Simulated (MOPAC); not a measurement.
# C2H10OSi3 (SMILES C=C[Si](O)([SiH3])[SiH3]): PM6-DH2

Aim: the adiabatic ionisation energy of C2H10OSi3 at PM6-DH2, from 2 runs. 

The results are computed with MOPAC 23.2.5.

2 further runs of the same task are left out: 2 set aside as unsound or not needed.

## (1) The structure to begin with

C2H10OSi3: 16 atoms, total charge 0, spin state singlet. As SMILES, `C=C[Si](O)([SiH3])[SiH3]`. All atoms were displaced at random from a relaxed shape. The run starts from this shape.

Bond lengths: C1–C2 1.330 Å, C2–Si3 1.878 Å, Si3–O4 1.660 Å, Si3–Si5 2.357 Å, Si3–Si6 2.354 Å, C1–H7 1.075 Å, C1–H8 1.101 Å, C2–H9 1.095 Å, O4–H10 0.959 Å, Si5–H11 1.486 Å, Si5–H12 1.471 Å, Si5–H13 1.474 Å, Si6–H14 1.485 Å, Si6–H15 1.514 Å, Si6–H16 1.492 Å. Some angles: C1–C2–Si3 123.1°, C2–Si3–O4 109.4°, C2–Si3–Si5 110.2°, C2–Si3–Si6 107.2°, O4–Si3–Si5 107.1°, O4–Si3–Si6 111.9°, Si5–Si3–Si6 111.0°, C1–C2–H9 119.4°, Si3–C2–H9 117.5°, C2–C1–H7 122.6°.

## (2) A geometry optimisation at PM6-DH2

input.mop

```
PM6-DH2 BONDS GNORM=0.01 SINGLET CYCLES=300 DISP PRECISE AUX(PRECISION=6) THREADS=1


C      0.498600 1    -2.541471 1    -0.625599 1
C      0.774825 1    -1.400245 1    -0.001013 1
Si    -0.294397 1     0.136577 1    -0.152885 1
O     -1.657696 1    -0.224113 1    -1.028902 1
Si     0.861839 1     1.818855 1    -1.331646 1
Si    -0.814451 1     0.841771 1     2.031608 1
H      1.122441 1    -3.413071 1    -0.543514 1
H     -0.370534 1    -2.650589 1    -1.292731 1
H      1.673637 1    -1.331178 1     0.620519 1
H     -2.329664 1    -0.753287 1    -0.596019 1
H      1.149627 1     1.386463 1    -2.724355 1
H      2.123890 1     2.065376 1    -0.617541 1
H      0.061990 1     3.056548 1    -1.330975 1
H      0.428648 1     0.944342 1     2.838131 1
H     -1.479124 1     2.201982 1     2.014366 1
H     -1.747804 1    -0.114293 1     2.695037 1
```

Started as:

```console
$ mopac input.mop
```

input.out:

```text
MOPAC v23.2.5
PM6-DH2 CALCULATION RESULTS
[...]
 *  GNORM      - EXIT WHEN GRADIENT NORM DROPS BELOW 0.010
[...]
           Empirical Formula: C2 H10 O Si3  =    16 atoms
      MOLECULAR POINT GROUP   :   C1
[...]
          *                 WARNING                   *
          *                                           *
[...]
          *              END OF WARNING               *
          *                                           *
[...]
 CYCLE:     1 TIME:   0.008 TIME LEFT:  2.00D  GRAD.:    94.758 HEAT: -35.98057
[...]
 CYCLE:   112 TIME:   0.004 TIME LEFT:  2.00D  GRAD.:     0.005 HEAT: -54.79701
[...]
     SCF FIELD WAS ACHIEVED
[...]
                              SUM =        -54.79701 KCAL/MOL = FINAL HEAT OF FORMATION
          TOTAL ENERGY            =       -891.72688 EV
          ELECTRONIC ENERGY       =      -3448.39434 EV
          CORE-CORE REPULSION     =       2556.66746 EV
          COSMO AREA              =        182.41 SQUARE ANGSTROMS
          COSMO VOLUME            =        191.59 CUBIC ANGSTROMS
          GRADIENT NORM           =          0.00544          =       0.00136 PER ATOM
          IONIZATION POTENTIAL    =          7.871848 EV
          HOMO LUMO ENERGIES (EV) =         -7.872 -0.802
          NO. OF FILLED LEVELS    =         18
          MOLECULAR WEIGHT        =        134.3569         POINT GROUP:  Cs
[...]
                             CARTESIAN COORDINATES
   1    C        0.536613007    -2.499324811    -0.513694259
   2    C        0.744522495    -1.270117878    -0.044660512
   3   Si       -0.411723932     0.185524057    -0.184148965
   4    O       -1.782262756    -0.183077610    -0.964862357
   5   Si        0.806004115     1.678436053    -1.174569657
   6   Si       -0.693607549     0.783186285     1.878951780
   7    H        1.251803757    -3.307045766    -0.400071729
   8    H       -0.353663221    -2.810094602    -1.047172843
   9    H        1.690207609    -1.050502525     0.489126488
  10    H       -2.517489903    -0.438513640    -1.400550871
  11    H        1.320104479     1.255347693    -2.526161127
  12    H        2.011886733     1.926093525    -0.298080945
  13    H        0.135825883     3.014011695    -1.368423229
[...]
              NET ATOMIC CHARGES AND DIPOLE CONTRIBUTIONS
  ATOM NO.   TYPE          CHARGE      No. of ELECS.   s-Pop       p-Pop       d-Pop
    1          C          -0.219939        4.2199     1.11695     3.10299
    2          C          -0.385993        4.3860     1.13918     3.24681
    3         Si           0.421881        3.5781     1.15757     1.56009     0.86046
    4          O          -0.554395        6.5544     1.55974     4.99465
    5         Si           0.020390        3.9796     1.26102     2.30267     0.41592
    6         Si           0.020478        3.9795     1.26102     2.30261     0.41588
    7          H           0.130602        0.8694     0.86940
    8          H           0.133541        0.8665     0.86646
    9          H           0.164914        0.8351     0.83509
   10          H           0.352530        0.6475     0.64747
   11          H          -0.013455        1.0135     1.01346
   12          H          -0.010992        1.0110     1.01099
[...]
 DIPOLE           X         Y         Z       TOTAL
 POINT-CHG.    -0.415     0.002    -0.203     0.462
 HYBRID        -0.627    -1.332    -0.699     1.630
 SUM           -1.043    -1.330    -0.901     1.915
[...]
 * JOB ENDED NORMALLY *
[...]
```

It took 0.66 s on 1 thread of Intel Xeon 6975P-C (Granite Rapids), shared host.

The path in brief:

| step | energy from the first frame kept (eV) | largest force (eV/Å) |
| --- | --- | --- |
| 0 | 0.0000 | 2.5751 |
| 5 | -0.5664 | 0.4861 |
| 10 | -0.7065 | 0.5080 |
| 15 | -0.7638 | 0.1545 |
| 20 | -0.7858 | 0.1866 |
| 25 | -0.8033 | 0.1852 |
| 30 | -0.8085 | 0.0694 |
| 35 | -0.8108 | 0.0270 |
| 40 | -0.8120 | 0.0192 |
| 45 | -0.8127 | 0.0187 |
| 50 | -0.8139 | 0.0416 |
| 55 | -0.8152 | 0.0156 |
| 60 | -0.8154 | 0.0049 |
| 65 | -0.8155 | 0.0106 |
| 70 | -0.8156 | 0.0037 |
| 75 | -0.8157 | 0.0040 |
| 80 | -0.8157 | 0.0069 |
| 85 | -0.8158 | 0.0055 |
| 90 | -0.8159 | 0.0046 |
| 95 | -0.8159 | 0.0088 |
| 100 | -0.8159 | 0.0009 |
| 105 | -0.8160 | 0.0018 |
| 110 | -0.8160 | 0.0010 |
| 111 | -0.8160 | 0.0001 |

After the run. Bond lengths: C1–C2 1.332 Å, C2–Si3 1.864 Å, Si3–O4 1.620 Å, Si3–Si5 2.166 Å, Si3–Si6 2.166 Å, C1–H7 1.085 Å, C1–H8 1.083 Å, C2–H9 1.108 Å, O4–H10 0.892 Å, Si5–H11 1.507 Å, Si5–H12 1.511 Å, Si5–H13 1.507 Å, Si6–H14 1.511 Å, Si6–H15 1.507 Å, Si6–H16 1.507 Å. Some angles: C1–C2–Si3 126.7°, C2–Si3–O4 112.5°, C2–Si3–Si5 102.9°, C2–Si3–Si6 103.0°, O4–Si3–Si5 114.3°, O4–Si3–Si6 114.3°, Si5–Si3–Si6 108.6°, C1–C2–H9 119.1°, Si3–C2–H9 114.2°, C2–C1–H7 123.2°.

## (3) The doublet cation: a geometry optimisation at PM6-DH2

run.mop

```
PM6-DH2 DOUBLET GNORM=0.05 CYCLES=300 CHARGE=1 UHF DISP THREADS=1 AUX(PRECISION=6)


C      0.536613 1    -2.499325 1    -0.513694 1
C      0.744522 1    -1.270118 1    -0.044661 1
Si    -0.411724 1     0.185524 1    -0.184149 1
O     -1.782263 1    -0.183078 1    -0.964862 1
Si     0.806004 1     1.678436 1    -1.174570 1
Si    -0.693608 1     0.783186 1     1.878952 1
H      1.251804 1    -3.307046 1    -0.400072 1
H     -0.353663 1    -2.810095 1    -1.047173 1
H      1.690208 1    -1.050503 1     0.489126 1
H     -2.517490 1    -0.438514 1    -1.400551 1
H      1.320104 1     1.255348 1    -2.526161 1
H      2.011887 1     1.926094 1    -0.298081 1
H      0.135826 1     3.014012 1    -1.368423 1
H      0.668365 1     1.128189 1     2.435453 1
H     -1.556510 1     2.003443 1     2.070913 1
H     -1.271563 1    -0.294718 1     2.758811 1
```

Started as:

```console
$ mopac run.mop
```

run.out (excerpt; [...] marks lines left out):

```text
MOPAC v23.2.5
PM6-DH2 CALCULATION RESULTS
[...]
 *  GNORM      - EXIT WHEN GRADIENT NORM DROPS BELOW 0.050
[...]
           Empirical Formula: C2 H10 O Si3  =    16 atoms
      MOLECULAR POINT GROUP   :   Cs
[...]
 CYCLE:     1 TIME:   0.012 TIME LEFT:  2.00D  GRAD.:    65.137 HEAT:  121.5220
[...]
 CYCLE:    75 TIME:   0.008 TIME LEFT:  2.00D  GRAD.:     0.047 HEAT:  113.8649
[...]
     SCF FIELD WAS ACHIEVED
[...]
                              SUM =        113.86488 KCAL/MOL = FINAL HEAT OF FORMATION
          TOTAL ENERGY            =       -884.41008 EV
          ELECTRONIC ENERGY       =      -3464.93424 EV
          CORE-CORE REPULSION     =       2580.52416 EV
          COSMO AREA              =        181.36 SQUARE ANGSTROMS
          COSMO VOLUME            =        191.29 CUBIC ANGSTROMS
          GRADIENT NORM           =          0.04695          =       0.01174 PER ATOM
          IONIZATION POTENTIAL    =         11.763477 EV
          ALPHA SOMO LUMO (EV)    =        -11.763 -5.032
          BETA  SOMO LUMO (EV)    =        -13.283 -6.653
          NO. OF ALPHA ELECTRONS  =         18
          NO. OF BETA  ELECTRONS  =         17
          MOLECULAR WEIGHT        =        134.3569         POINT GROUP:  C1
[...]
                             CARTESIAN COORDINATES
[...]
              NET ATOMIC CHARGES AND DIPOLE CONTRIBUTIONS
  ATOM NO.   TYPE          CHARGE      No. of ELECS.   s-Pop       p-Pop       d-Pop
    1          C          -0.071418        4.0714     1.12801     2.94341
    2          C          -0.565535        4.5655     1.14592     3.41961
    3         Si           0.611656        3.3883     1.16347     1.32230     0.90257
    4          O          -0.537201        6.5372     1.57685     4.96036
    5         Si           0.431300        3.5687     1.20643     1.90896     0.45330
    6         Si           0.432251        3.5677     1.20638     1.90741     0.45396
    7          H           0.149126        0.8509     0.85087
    8          H           0.138176        0.8618     0.86182
    9          H           0.195955        0.8040     0.80404
   10          H           0.376440        0.6236     0.62356
   11          H          -0.017954        1.0180     1.01795
   12          H          -0.030451        1.0305     1.03045
[...]
                    (S**2)  =    0.756488
[...]
 * JOB ENDED NORMALLY *
[...]
```

Run time: 0.56 s. Hardware: 1 thread of Intel Xeon 6975P-C (Granite Rapids), shared host.

Steps, from the record of the run:

| step | energy from the first frame kept (eV) | largest force (eV/Å) |
| --- | --- | --- |
| 0 | 0.0000 | 1.2286 |
| 3 | -0.1615 | 0.8389 |
| 6 | -0.2735 | 0.4451 |
| 9 | -0.3071 | 0.2098 |
| 12 | -0.3180 | 0.1727 |
| 15 | -0.3236 | 0.0745 |
| 18 | -0.3262 | 0.0601 |
| 21 | -0.3280 | 0.0457 |
| 24 | -0.3299 | 0.0457 |
| 27 | -0.3305 | 0.0248 |
| 30 | -0.3311 | 0.0148 |
| 33 | -0.3314 | 0.0153 |
| 36 | -0.3315 | 0.0143 |
| 39 | -0.3316 | 0.0633 |
| 42 | -0.3318 | 0.0107 |
| 45 | -0.3319 | 0.0076 |
| 48 | -0.3319 | 0.0033 |
| 51 | -0.3319 | 0.0032 |
| 54 | -0.3317 | 0.0467 |
| 57 | -0.3320 | 0.0297 |
| 60 | -0.3320 | 0.0023 |
| 63 | -0.3320 | 0.0021 |
| 66 | -0.3320 | 0.0010 |
| 69 | -0.3320 | 0.0052 |
| 72 | -0.3320 | 0.0014 |
| 74 | -0.3320 | 0.0009 |

After the run. Bond lengths: C1–C2 1.337 Å, C2–Si3 1.833 Å, Si3–O4 1.602 Å, Si3–Si5 2.154 Å, Si3–Si6 2.153 Å, C1–H7 1.091 Å, C1–H8 1.087 Å, C2–H9 1.112 Å, O4–H10 0.917 Å, Si5–H11 1.497 Å, Si5–H12 1.493 Å, Si5–H13 1.488 Å, Si6–H14 1.493 Å, Si6–H15 1.488 Å, Si6–H16 1.497 Å. Some angles: C1–C2–Si3 126.1°, C2–Si3–O4 119.3°, C2–Si3–Si5 103.0°, C2–Si3–Si6 102.5°, O4–Si3–Si5 112.0°, O4–Si3–Si6 112.1°, Si5–Si3–Si6 106.8°, C1–C2–H9 117.6°, Si3–C2–H9 116.3°, C2–C1–H7 122.9°.

## (4) Summary of results

Level: PM6-DH2.

| quantity | value |
| --- | --- |
| run 1, PM6-DH2: total energy at the end | -32.77036 Eh |
| run 1, PM6-DH2: dipole moment | 1.92 D |
| run 1, PM6-DH2: HOMO energy | -7.87 eV |
| run 1, PM6-DH2: LUMO energy | -0.80 eV |
| run 1, PM6-DH2: HOMO–LUMO gap | 7.07 eV |
| run 1, PM6-DH2: dispersion energy | -3.10 kJ/mol |
| run 1, PM6-DH2: heat of formation | -54.8 kcal/mol |
| doublet cation: total energy at the end | -32.50147 Eh |
| doublet cation: HOMO energy (over α and β) | -11.76 eV |
| doublet cation: LUMO energy (over α and β) | -6.65 eV |
| doublet cation: dispersion energy | -3.38 kJ/mol |
| doublet cation: heat of formation | 113.9 kcal/mol |
| doublet cation: ⟨S²⟩ | 0.756 |
| adiabatic ionisation energy (to the doublet cation, no zero-point term) | 7.314 eV |

What this shows: The adiabatic ionisation energy (to the doublet cation, no zero-point term) is 7.31 eV (706 kJ/mol). The optimisation (run 1, PM6-DH2) took 111 steps and changed the energy by -0.816 eV. The optimisation (doublet cation) took 74 steps and changed the energy by -0.332 eV.
